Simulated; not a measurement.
# C2HCl2Si (SMILES C#C[Si](Cl)Cl) at RPA@PBE/cc-pVDZ

Aim: the vertical doublet–quartet gap of C2HCl2Si at RPA@PBE/cc-pVDZ, from 2 runs. 

Program for the calculation: unnamed code.

69 further runs of the same task are left out: 69 set aside as unsound or not needed.

## Step 1: The system as given

C2HCl2Si: 6 atoms, total charge 0, spin state doublet. As SMILES, `C#C[Si](Cl)Cl`. Geometry: relaxed at PBE0-D4/def2-TZVP.

Bond lengths: C1–C2 1.208 Å, C2–Si3 1.804 Å, Si3–Cl4 2.043 Å, Si3–Cl5 2.043 Å, C1–H6 1.066 Å. Angles: C1–C2–Si3 172.9°, C2–Si3–Cl4 109.7°, C2–Si3–Cl5 109.7°, Cl4–Si3–Cl5 110.2°, C2–C1–H6 179.0°.

## Step 2: The energy at RPA@PBE/cc-pVDZ

The input, molecule.yaml:

```yaml
crystal:
  periodic: [false, false, false]
  atoms:
    - symbol: C
      position_ang: [1.324500, 0.483500, 1.111500]
    - symbol: C
      position_ang: [0.521500, 0.095400, 0.297200]
    - symbol: Si
      position_ang: [-0.504400, -0.583800, -1.021800]
    - symbol: Cl
      position_ang: [-1.914000, -1.830600, -0.226100]
    - symbol: Cl
      position_ang: [-1.406000, 0.937000, -2.046300]
    - symbol: H
      position_ang: [2.020400, 0.834500, 1.839400]
basis:
  gaussian:
    orbitals: cc-pVDZ
magnetization:
  spin_polarized: true
  initial_magnetization: 1
hamiltonian:
  xc: {name: PBE}
correlation:
  method: rpa
  frozen_orbitals: {C: 1, Cl: 5, H: 0, Si: 5}
accuracy: high
```

On the command line:

```console
$ dft run molecule.yaml --threads 1 --pin off --max-ram 3480MiB --events-out events.jsonl --progress --plain --runs-dir runs
```

The program printed:

```text
Warning: RAYON_NUM_THREADS=1 ignored (pool sized by the plan → 1); use --threads N
Functional definition: PBE
  name "PBE"
  parameter kappa = 0.804
  parameter beta = 0.06672455060314922
  exchange = pbe_x(kappa = kappa, mu = beta*pi^2/3)
  correlation = pbe_c(beta = beta)
1884 factors; integrals over basis functions are off by at most 3.9e-9 eV
mean field evaluation 1: about -34987.7791 eV, gradient 3.6e1 eV
mean field evaluation 2: about -34987.7736 eV, gradient 3.6e1 eV
mean field evaluation 4: about -34994.0377 eV, gradient 1.8e1 eV
mean field evaluation 8: about -34996.0411 eV, gradient 3.4e-1 eV
mean field evaluation 16: about -34996.0415 eV, gradient 5.0e-4 eV
mean field -34996.04147561 eV, -1286.0808030599 hartree, gradient 5.9e-8 eV, S^2 0.752074; 0 other end points of the search recorded, 0 dependent functions left out
17 core orbitals not correlated: weight in the atoms' cores, before any rotation towards them, 1.000 or more for the frozen orbitals, at most 0.000 for the correlated occupied ones
reference -34945.65992683 eV, -1284.2293152918 hartree; 14, 13 occupied and 56, 57 virtual orbitals, 1884 factors
Total energy: -34971.00941997 eV, -1285.1608919824 hartree
```

Wall time 15 s (1 thread of Arm Neoverse V2, shared host); peak memory 0.36 GiB.

## Step 3: The quartet, same level

The input, job.yaml:

```yaml
crystal:
  periodic: [false, false, false]
  atoms:
    - {symbol: C, position_ang: [1.324500, 0.483500, 1.111500]}
    - {symbol: C, position_ang: [0.521500, 0.095400, 0.297200]}
    - {symbol: Si, position_ang: [-0.504400, -0.583800, -1.021800]}
    - {symbol: Cl, position_ang: [-1.914000, -1.830600, -0.226100]}
    - {symbol: Cl, position_ang: [-1.406000, 0.937000, -2.046300]}
    - {symbol: H, position_ang: [2.020400, 0.834500, 1.839400]}
basis:
  gaussian:
    orbitals: cc-pVDZ
total_charge: 0
magnetization:
  spin_polarized: true
  initial_magnetization: 3
hamiltonian:
  xc: pbe
correlation:
  method: rpa
  frozen_orbitals: {C: 1, Cl: 5, H: 0, Si: 5}
accuracy: high
```

On the command line:

```console
$ dft run job.yaml --threads 1 --pin off --max-ram 3480MiB --events-out events.jsonl --progress --plain --runs-dir runs
```

The program printed, shortened:

```text
Warning: RAYON_NUM_THREADS=1 ignored (pool sized by the plan → 1); use --threads N
Functional definition: PBE
  name "PBE"
[...]
1884 factors; integrals over basis functions are off by at most 3.9e-9 eV
[...]
mean field -34991.00812084 eV, -1285.8958306837 hartree, gradient 2.9e-8 eV, S^2 3.756092; 7 other end points of the search recorded, 0 dependent functions left out
17 core orbitals not correlated: weight in the atoms' cores, before any rotation towards them, 1.000 or more for the frozen orbitals, at most 0.000 for the correlated occupied ones
reference -34940.89473201 eV, -1284.0541976125 hartree; 15, 12 occupied and 55, 58 virtual orbitals, 1884 factors
Total energy: -34965.55030015 eV, -1284.9602730293 hartree
```

It took 41 s on 1 thread of Arm Neoverse V2, shared host; peak memory 0.37 GiB.

## Step 4: Results

Level: RPA@PBE/cc-pVDZ, 17 core orbitals frozen.

| quantity | value |
| --- | --- |
| doublet: total energy | -1285.16089 Eh |
| doublet: RPA correlation energy (valence) | -931.6 mEh |
| doublet: ⟨S²⟩ of the reference determinant | 0.752 |
| quartet: total energy | -1284.96027 Eh |
| quartet: RPA correlation energy (valence) | -906.1 mEh |
| quartet: ⟨S²⟩ of the reference determinant | 3.756 |
| vertical energy of the quartet above the doublet | 5.459 eV |

At this shape the quartet lies 5.46 eV (126 kcal/mol) above the doublet.
